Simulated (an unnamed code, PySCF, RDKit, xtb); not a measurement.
# CHAlFSi: from the formula to a structure, part 2 of 2

Task: start from the formula CHAlFSi (odd number of electrons), draw up candidate structures, narrow them down in stages, and characterise the one that lies lowest at 298.15 K.

xtb, the unnamed code and PySCF; isolated molecules.

**10. Last filter: a higher level**

Each finalist gets a single point at CCSD(T)/def2-SVP.

c402a, CCSD(T)/def2-SVP:

input.yaml reads:

```yaml
crystal:
  periodic: [false, false, false]
  atoms:
    - {symbol: C, position_ang: [-0.449541, -1.709345, 0.706832]}
    - {symbol: Al, position_ang: [0.697810, -1.297730, 2.157306]}
    - {symbol: F, position_ang: [1.136721, -1.695301, 3.707147]}
    - {symbol: Si, position_ang: [0.459226, -0.358319, 0.018368]}
    - {symbol: H, position_ang: [-1.248425, -2.422629, 0.461766]}
basis:
  gaussian:
    orbitals: def2-SVP
magnetization:
  spin_polarized: true
  initial_magnetization: 1
correlation:
  method: ccsd_t
  frozen_orbitals: {Si: 5, H: 0, Al: 5, F: 1, C: 1}
scf:
  omitted_lower_state_checks: [cluster_reference]
```

Run with:

```console
$ dft run input.yaml --threads 1 --pin off --max-ram 2610MiB --events-out events.jsonl --progress --plain --runs-dir runs
```

The log of the run, shortened:

```text
Warning: RAYON_NUM_THREADS=1 ignored (pool sized by the plan → 1); use --threads N
Functional definition: HF
  name "HF"
[...]
650 factors; integrals over basis functions are off by at most 6.4e-4 eV
[...]
mean field -18189.12210599 eV, -668.4379083654 hartree, gradient 2.4e-6 eV, S^2 0.800911; 3 other end points of the search recorded, 0 dependent functions left out
12 core orbitals not correlated: weight in the atoms' cores, before any rotation towards them, 1.000 or more for the frozen orbitals, at most 0.000 for the correlated occupied ones
reference -18189.12210599 eV, -668.4379083654 hartree; 10, 9 occupied and 47, 48 virtual orbitals, 650 factors
second order -12.18327284 eV of doubles, -0.00000000 eV of singles
cycle   1  -12.30809433 eV  change   -1.2e-1 eV  update   1.1e-1
[...]
cycle  14  -12.82189288 eV  change   -8.8e-6 eV  update   9.3e-6
perturbative correction -0.48155114 eV, -0.0176966781 hartree
Total energy: -18202.42555002 eV, -668.9268009159 hartree
Checks for a lower state left out: cluster_reference
```

Run time: 7.5 s. Hardware: 1 thread of Intel Xeon Platinum 8375C at 2.90GHz (Ice Lake), shared host.

**11. c402a at MP2/def2-TZVPP**

Changes to input.yaml since step 10:

```diff
@@ -9,11 +9,4 @@
 basis:
-  gaussian:
-    orbitals: def2-SVP
-magnetization:
-  spin_polarized: true
-  initial_magnetization: 1
-correlation:
-  method: ccsd_t
-  frozen_orbitals: {Si: 5, H: 0, Al: 5, F: 1, C: 1}
-scf:
-  omitted_lower_state_checks: [cluster_reference]
+  gaussian: {orbitals: def2-TZVPP}
+magnetization: {spin_polarized: true, initial_magnetization: 1}
+correlation: {method: mp2, frozen_orbitals: {Si: 5, H: 0, Al: 5, F: 1, C: 1}}
```

Run with:

```console
$ dft run input.yaml --threads 1 --pin off --max-ram 2610MiB --events-out events.jsonl --progress --plain --runs-dir runs
```

The log of the run, shortened:

```text
Warning: RAYON_NUM_THREADS=1 ignored (pool sized by the plan → 1); use --threads N
[... 2 set-up lines as earlier in the session ...]
[...]
983 factors; integrals over basis functions are off by at most 7.7e-4 eV
[...]
mean field -18198.96233648 eV, -668.7995301658 hartree, gradient 3.0e-6 eV, S^2 0.810306; 6 other end points of the search recorded, 0 dependent functions left out
12 core orbitals not correlated: weight in the atoms' cores, before any rotation towards them, 1.000 or more for the frozen orbitals, at most 0.000 for the correlated occupied ones
reference -18198.96233648 eV, -668.7995301658 hartree; 10, 9 occupied and 138, 139 virtual orbitals, 983 factors
second order -15.48202849 eV of doubles, -0.00000000 eV of singles
Total energy: -18214.44436497 eV, -669.3684842187 hartree
```

Run time: 15 s. Hardware: 1 thread of Intel Xeon Platinum 8375C at 2.90GHz (Ice Lake), shared host.

**12. c773c at CCSD(T)/def2-SVP**

input.yaml reads:

```yaml
crystal:
  periodic: [false, false, false]
  atoms:
    - symbol: C
      position_ang: [0.506686, -2.157409, 2.952608]
    - symbol: Al
      position_ang: [-0.582065, -3.220258, 1.733595]
    - symbol: F
      position_ang: [-0.056701, -3.442917, 0.153590]
    - symbol: Si
      position_ang: [1.861373, -1.654255, 2.053456]
    - symbol: H
      position_ang: [0.041488, -2.098498, 3.944397]
basis:
  gaussian:
    orbitals: def2-SVP
correlation:
  method: ccsd_t
  frozen_orbitals: {Si: 5, H: 0, Al: 5, F: 1, C: 1}
scf:
  omitted_lower_state_checks: [cluster_reference]
magnetization:
  spin_polarized: true
  initial_magnetization: 1
```

Run with:

```console
$ dft run input.yaml --threads 1 --pin off --max-ram 2610MiB --events-out events.jsonl --progress --plain --runs-dir runs
```

The log of the run, shortened:

```text
Warning: RAYON_NUM_THREADS=1 ignored (pool sized by the plan → 1); use --threads N
[... 2 set-up lines as earlier in the session ...]
[...]
651 factors; integrals over basis functions are off by at most 7.4e-4 eV
[...]
mean field -18189.28262540 eV, -668.4438073448 hartree, gradient 2.8e-6 eV, S^2 0.764670; 4 other end points of the search recorded, 0 dependent functions left out
12 core orbitals not correlated: weight in the atoms' cores, before any rotation towards them, 1.000 or more for the frozen orbitals, at most 0.000 for the correlated occupied ones
reference -18189.28262540 eV, -668.4438073448 hartree; 10, 9 occupied and 47, 48 virtual orbitals, 651 factors
second order -11.90601013 eV of doubles, -0.00000000 eV of singles
cycle   1  -12.09342264 eV  change   -1.9e-1 eV  update   1.1e-1
[...]
cycle  14  -12.58948145 eV  change   -1.0e-5 eV  update   1.2e-5
perturbative correction -0.43880335 eV, -0.0161257256 hartree
Total energy: -18202.31091020 eV, -668.9225879803 hartree
Checks for a lower state left out: cluster_reference
```

It took 7.5 s on 1 thread of Intel Xeon Platinum 8375C at 2.90GHz (Ice Lake), shared host.

**13. Putting it together**

Energies in kcal/mol from c402a; G adds the thermal terms to the CCSD(T)/def2-SVP energy.

```csv
label,SMILES,spin,"r2SCAN-D4/def2-SVP, relaxed",HF/def2-SVP,MP2/def2-SVP,CCSD(T)/def2-SVP,G,share at equilibrium,T1
c402a,[F][Al]1[CH]=[Si]1,doublet,0.0,0.0,0.0,0.0,0.0,93.0 %,0.023
c773c,[F][Al][CH]=[Si],doublet,5.7,-3.7,2.7,2.6,1.5,7.0 %,0.022
c786ar,[F][AlH][C]#[Si],doublet,25.4,3.9,29.4,19.9,17.0,< 0.1 %,0.044
```

Lowest found: c402a, `[F][Al]1[CH]=[Si]1`, a doublet of point group Cs. Bond lengths: C1–Al2 1.895 Å, Al2–F3 1.659 Å, C1–Si4 1.768 Å, Al2–Si4 2.348 Å, C1–H5 1.099 Å. Angles: C1–Al2–F3 145.4°, C1–Al2–Si4 47.8°, F3–Al2–Si4 166.8°, Al2–C1–Si4 79.7°, C1–Si4–Al2 52.5°, Al2–C1–H5 138.8°, Si4–C1–H5 141.5°.

```xyz
5

C    -0.4495   -1.7093    0.7068
Al    0.6978   -1.2977    2.1573
F     1.1367   -1.6953    3.7071
Si    0.4592   -0.3583    0.0184
H    -1.2484   -2.4226    0.4618
```

**14. Density, orbitals and dipole (PBE0/def2-TZVPD)**

input.yaml reads:

```yaml
crystal:
  periodic: [false, false, false]
  atoms:
    - symbol: C
      position_ang: [-0.449541, -1.709345, 0.706832]
    - symbol: Al
      position_ang: [0.697810, -1.297730, 2.157306]
    - symbol: F
      position_ang: [1.136721, -1.695301, 3.707147]
    - symbol: Si
      position_ang: [0.459226, -0.358319, 0.018368]
    - symbol: H
      position_ang: [-1.248425, -2.422629, 0.461766]
basis:
  gaussian:
    orbitals: def2-TZVPD
magnetization:
  spin_polarized: true
  initial_magnetization: 1
hamiltonian:
  xc: pbe0
output: {forces: true, orbitals: {seedname: orbitals}}
```

Run with:

```console
$ dft run input.yaml --threads 1 --pin off --max-ram 2610MiB --events-out events.jsonl --progress --plain --runs-dir runs
```

The log of the run, shortened:

```text
Warning: RAYON_NUM_THREADS=1 ignored (pool sized by the plan → 1); use --threads N
Functional definition: PBE0
  name "PBE0"
[...]
1012 factors; their error is unknown
[...]
mean field -18235.89152855 eV, -670.1566529429 hartree, gradient 5.2e-5 eV, S^2 0.763133; 0 other end points of the search recorded, 0 dependent functions left out
[...]
reference -18235.89156617 eV, -670.1566543254 hartree; 22, 21 occupied and 150, 151 virtual orbitals, 1012 factors
Total energy: -18235.89156617 eV, -670.1566543254 hartree
Atom 0 at    -0.449541    -1.709345     0.706832 Å, force     0.018978     0.120738    -0.180132 eV/Å
Atom 1 at     0.697810    -1.297730     2.157306 Å, force     0.019674    -0.188124     0.374804 eV/Å
Atom 2 at     1.136721    -1.695301     3.707147 Å, force    -0.120740     0.106433    -0.421120 eV/Å
Atom 3 at     0.459226    -0.358319     0.018368 Å, force    -0.225184    -0.293490     0.096559 eV/Å
Atom 4 at    -1.248425    -2.422629     0.461766 Å, force     0.307272     0.254443     0.129890 eV/Å
Dipole moment:    -0.066809     0.010376    -0.146035 e Å
```

Wall time 11 s (1 thread of Intel Xeon Platinum 8375C at 2.90GHz (Ice Lake), shared host).

**15. Frequencies after a tight-binding relaxation (GFN2-xTB)**

start.xyz reads:

```xyz
5
c402a
C     -0.449541    -1.709345     0.706832
Al     0.697810    -1.297730     2.157306
F      1.136721    -1.695301     3.707147
Si     0.459226    -0.358319     0.018368
H     -1.248425    -2.422629     0.461766
```

Run with:

```console
$ xtb start.xyz --gfn 2 --ohess tight --uhf 1
```

The log of the run, shortened:

```text
* xtb version 6.7.1
[...]
          :  # basis functions                  29          :
[...]
          :  # electrons                        19          :
[...]
          :  Hamiltonian                  GFN2-xTB          :
[...]
          :  net charge                          0          :
          :  unpaired electrons                  1          :
[...]
   *** convergence criteria satisfied after 17 iterations ***
[...]
   *** GEOMETRY OPTIMIZATION CONVERGED AFTER 8 ITERATIONS ***
[...]
   *** convergence criteria satisfied after 3 iterations ***
[...]
         ::                     SUMMARY                     ::
         :::::::::::::::::::::::::::::::::::::::::::::::::::::
         :: total energy             -10.120966144812 Eh    ::
         :: gradient norm              0.000359794457 Eh/a0 ::
         :: HOMO-LUMO gap              1.062809335627 eV    ::
         ::.................................................::
         :: SCC energy               -10.189437296228 Eh    ::
         :: -> isotropic ES            0.024471402485 Eh    ::
         :: -> anisotropic ES          0.004912127871 Eh    ::
         :: -> anisotropic XC         -0.009276876127 Eh    ::
         :: -> dispersion             -0.002598708600 Eh    ::
         :: repulsion energy           0.068471151416 Eh    ::
         :: add. restraining           0.000000000000 Eh    ::
         :: total charge              -0.000000000001 e     ::
         :::::::::::::::::::::::::::::::::::::::::::::::::::::
[...]
        10        1.0000           -0.2654814              -7.2241 (HOMO)
        11                         -0.2264244              -6.1613 (LUMO)
[...]
     #   Z          covCN         q      C6AA      α(0)
     1   6 C        2.646    -0.302    36.394     9.869
     2  13 Al       2.402     0.230   103.015    21.166
     3   9 F        0.672    -0.243    11.708     4.039
     4  14 Si       1.779     0.304   188.873    29.207
     5   1 H        0.925     0.011     2.874     2.651
[...]
          | TOTAL ENERGY              -10.120966144808 Eh   |
          | TOTAL ENTHALPY            -10.098810845141 Eh   |
          | TOTAL FREE ENERGY         -10.134688898644 Eh   |
          | GRADIENT NORM               0.000359847395 Eh/α |
[...]
```

**16. Electronic excitations (TD-PBE0/def2-SVPD)**

geometry.xyz reads:

```xyz
5
CHAlFSi
C     -0.449541    -1.709345     0.706832
Al     0.697810    -1.297730     2.157306
F      1.136721    -1.695301     3.707147
Si     0.459226    -0.358319     0.018368
H     -1.248425    -2.422629     0.461766
```

input.py reads:

```python
# [F][Al]1[CH]=[Si]1
from pyscf import gto, dft, tdscf

system = gto.M(
    atom='geometry.xyz',
    basis='def2-svpd',
    spin=1,
    verbose=3,
    max_memory=1860,
)

mf = dft.UKS(system)
mf.xc = 'pbe0'
mf = mf.density_fit(auxbasis='def2-universal-jkfit')
mf.max_cycle = 100
mf.grids.level = 2
mf.kernel()
if not mf.converged:
    mf = mf.newton().run(mf.mo_coeff, mf.mo_occ)

e_tot = mf.e_tot
print(f'total energy: {e_tot:.8f} hartree')

td = tdscf.TDA(mf)
td.nstates = 5
td.kernel()
td.analyze()
roots = td.e * 27.211386
osc = td.oscillator_strength()
print('state   eV      nm      f')
for i, (w, f) in enumerate(zip(roots, osc), 1):
    print('%3d %9.4f %8.1f %9.5f' % (i, w, 1239.842 / w, f))
```

Run with:

```console
$ OMP_NUM_THREADS=1 python input.py
```

The log of the run:

```text
WARN: HOMO -0.179470089196506 >= LUMO -0.179470089196506

converged SCF energy = -669.814778529731  <S^2> = 0.76209872  2S+1 = 2.0120623
total energy: -669.81477853 hartree
Excitation energies (eV)
[2.34395225 2.60334545 2.64762983 2.95958433 3.35576472]

** Excitation energies and oscillator strengths **
state   eV      nm      f
  1    2.3440    529.0   0.00006
  2    2.6033    476.2   0.01260
  3    2.6476    468.3   0.00040
  4    2.9596    418.9   0.02800
  5    3.3558    369.5   0.00117
```

The roots found:

```csv
excited state,energy (eV),strength
1,2.344,0.0001
2,2.603,0.0126
3,2.648,0.0004
4,2.960,0.0280
5,3.356,0.0012
```

**17. The cation at the same geometry (PBE0/def2-TZVPD)**

input.yaml reads:

```yaml
crystal:
  periodic: [false, false, false]
  atoms:
    - {symbol: C, position_ang: [-0.449541, -1.709345, 0.706832]}
    - {symbol: Al, position_ang: [0.697810, -1.297730, 2.157306]}
    - {symbol: F, position_ang: [1.136721, -1.695301, 3.707147]}
    - {symbol: Si, position_ang: [0.459226, -0.358319, 0.018368]}
    - {symbol: H, position_ang: [-1.248425, -2.422629, 0.461766]}
basis:
  gaussian:
    orbitals: def2-TZVPD
total_charge: 1
hamiltonian:
  xc: pbe0
```

Run with:

```console
$ dft run input.yaml --threads 1 --pin off --max-ram 2610MiB --events-out events.jsonl --progress --plain --runs-dir runs
```

The log of the run:

```text
Warning: RAYON_NUM_THREADS=1 ignored (pool sized by the plan → 1); use --threads N
[... 2 set-up lines as earlier in the session ...]
  parameter a = 0.25
  parameter kappa = 0.804
  parameter beta = 0.06672455060314922
  exchange = (1 - a)*pbe_x(kappa = kappa, mu = beta*pi^2/3) + a*exact_x
  correlation = pbe_c(beta = beta)
1012 factors; their error is unknown
mean field evaluation 1: about -18202.3003 eV, gradient 1.1e2 eV
mean field evaluation 2: about -18066.4779 eV, gradient 2.5e2 eV
mean field evaluation 4: about -18223.4581 eV, gradient 4.3e1 eV
mean field evaluation 8: about -18227.8701 eV, gradient 2.5e-1 eV
mean field evaluation 16: about -18227.8927 eV, gradient 1.2e-4 eV
mean field -18227.89266420 eV, -669.8627000999 hartree, gradient 1.4e-5 eV, S^2 0.000000; 0 other end points of the search recorded, 0 dependent functions left out
reference -18227.89269865 eV, -669.8627013660 hartree; 21, 21 occupied and 151, 151 virtual orbitals, 1012 factors
Total energy: -18227.89269865 eV, -669.8627013660 hartree
```

It took 4.8 s on 1 thread of Intel Xeon Platinum 8375C at 2.90GHz (Ice Lake), shared host.

Difference from the parent: 8.00 eV. Only this spin of the product was run; a higher spin can lie lower.

**18. The anion at the same geometry (PBE0/def2-TZVPD)**

Changes to input.yaml since step 17:

```diff
@@ -11,4 +11,8 @@
     orbitals: def2-TZVPD
-total_charge: 1
+total_charge: -1
+magnetization:
+  spin_polarized: false
 hamiltonian:
-  xc: pbe0
+  xc: {name: PBE0}
+scf:
+  lower_state_search: off
```

Run with:

```console
$ dft run input.yaml --threads 1 --pin off --max-ram 2610MiB --events-out events.jsonl --progress --plain --runs-dir runs
```

The log of the run, shortened:

```text
Warning: RAYON_NUM_THREADS=1 ignored (pool sized by the plan → 1); use --threads N
[... 2 set-up lines as earlier in the session ...]
[...]
1012 factors; their error is unknown
[...]
mean field -18237.26067307 eV, -670.2069680760 hartree, gradient 6.8e-6 eV, S^2 0.000000; 0 other end points of the search recorded, 0 dependent functions left out
reference -18237.26071311 eV, -670.2069695474 hartree; 22, 22 occupied and 150, 150 virtual orbitals, 1012 factors
Total energy: -18237.26071311 eV, -670.2069695474 hartree
Checks for a lower state left out: stability, starts, cluster_reference, orbital_swaps, neighbouring_geometries, increment
```

It took 3.3 s on 1 thread of Intel Xeon Platinum 8375C at 2.90GHz (Ice Lake), shared host.

Parent less the species with the added electron: 1.37 eV.

**19. The quartet at the same geometry (PBE0/def2-TZVPD)**

input.yaml reads:

```yaml
basis:
  gaussian: {orbitals: def2-TZVPD}
crystal:
  periodic: [false, false, false]
  atoms:
    - {symbol: C, position_ang: [-0.449541, -1.709345, 0.706832]}
    - {symbol: Al, position_ang: [0.697810, -1.297730, 2.157306]}
    - {symbol: F, position_ang: [1.136721, -1.695301, 3.707147]}
    - {symbol: Si, position_ang: [0.459226, -0.358319, 0.018368]}
    - {symbol: H, position_ang: [-1.248425, -2.422629, 0.461766]}
magnetization: {spin_polarized: true, initial_magnetization: 3}
hamiltonian: {xc: {name: PBE0}}
```

Run with:

```console
$ dft run input.yaml --threads 1 --pin off --max-ram 2610MiB --events-out events.jsonl --progress --plain --runs-dir runs
```

The log of the run, shortened:

```text
Warning: RAYON_NUM_THREADS=1 ignored (pool sized by the plan → 1); use --threads N
[... 7 set-up lines as earlier in the session ...]
1012 factors; their error is unknown
mean field evaluation 1: about -18219.4676 eV, gradient 5.2e1 eV
mean field evaluation 2: about -18172.2831 eV, gradient 8.9e1 eV
mean field evaluation 4: about -18231.2669 eV, gradient 1.4e1 eV
mean field evaluation 8: about -18232.0996 eV, gradient 2.0e-1 eV
mean field evaluation 16: about -18232.1254 eV, gradient 9.8e-3 eV
mean field evaluation 32: about -18232.7834 eV, gradient 7.7e-1 eV
mean field -18232.79228165 eV, -670.0427577202 hartree, gradient 1.9e-5 eV, S^2 3.767911; 6 other end points of the search recorded, 0 dependent functions left out
reference -18232.79232206 eV, -670.0427592054 hartree; 23, 20 occupied and 149, 152 virtual orbitals, 1012 factors
Total energy: -18232.79232206 eV, -670.0427592054 hartree
```

It took 19 s on 1 thread of Intel Xeon Platinum 8375C at 2.90GHz (Ice Lake), shared host.

It lies 3.10 eV above the doublet.

**20. Stability of the SCF solution (PBE0/def2-SVP)**

geometry.xyz is that of step 16.

input.py reads:

```python
# [F][Al]1[CH]=[Si]1
from pyscf import gto, dft

mol = gto.Mole()
mol.atom = 'geometry.xyz'
mol.max_memory = 1860
mol.basis = 'def2-svp'
mol.spin = 1
mol.verbose = 3
mol.build()

ks = dft.UKS(mol, xc='pbe0')
ks = ks.density_fit(auxbasis='def2-universal-jkfit')
ks.max_cycle = 100
ks.grids.level = 3
ks.kernel()
if not ks.converged:
    ks = ks.newton().run(ks.mo_coeff, ks.mo_occ)

etot = ks.e_tot
print('E = %.10f Eh' % etot)
mo_i, mo_e, stable_i, stable_e = ks.stability(internal=True, external=True, return_status=True)
print('stable: internal', stable_i, 'external', stable_e)
```

Run with:

```console
$ OMP_NUM_THREADS=1 python input.py
```

The log of the run:

```text
WARN: HOMO -0.179286350074454 >= LUMO -0.179286350074454

converged SCF energy = -669.799104826249  <S^2> = 0.76072268  2S+1 = 2.0106941
E = -669.7991048262 Eh
<class 'pyscf.df.df_jk.DFUKS'> wavefunction is stable in the internal stability analysis
<class 'pyscf.df.df_jk.DFUKS'> wavefunction is stable in the real -> complex stability analysis
<class 'pyscf.df.df_jk.DFUKS'> wavefunction has an UHF/UKS -> GHF/GKS instability
stable: internal True external False
```

The stability test raises a flag; for an open shell a flag towards a general spinor solution can be the free rotation of the spin.

**21. Outcome**

This closing draws on all 2 parts.

| quantity | value |
| --- | --- |
| lowest structure found | [F][Al]1[CH]=[Si]1, doublet, Cs |
| next finalist | [F][Al][CH]=[Si], doublet, 1.5 kcal/mol higher in G |
| share at equilibrium, among the finalists | 93.0 % |
| funnel | 65 starts, 24 minima at GFN2-xTB, 9 screening runs, 2 rescued, 3 relaxed, 3 ranked |
| harmonic wavenumbers, lowest and highest (r2SCAN-D4/def2-SVP) | 143 and 3163 cm⁻¹ |
| rotational constants, same geometry | 0.6492, 0.0844, 0.07469 cm⁻¹ |
| dipole moment (PBE0/def2-TZVPD) | 0.77 D |
| HOMO energy (highest over α and β) (PBE0/def2-TZVPD) | -5.94 eV |
| LUMO energy (lowest over α and β) (PBE0/def2-TZVPD) | -3.10 eV |
| lowest excitation (TD-PBE0/def2-SVPD) | 2.34 eV (f = 0.000) |
| strongest of the states computed, same level | 2.96 eV (f = 0.028) |
| vertical ionisation energy (to the singlet cation) | 8.00 eV |
| vertical electron affinity | 1.37 eV |
| vertical quartet less doublet | +3.10 eV |

**Reading.** The search ends on `[F][Al]1[CH]=[Si]1`. One minimum inside the window was never screened. The stability test raises a flag; for an open shell a flag towards a general spinor solution can be the free rotation of the spin. The search is not exhaustive (a finite list of starts, one conformer a finalist), so a lower isomer can't be ruled out.
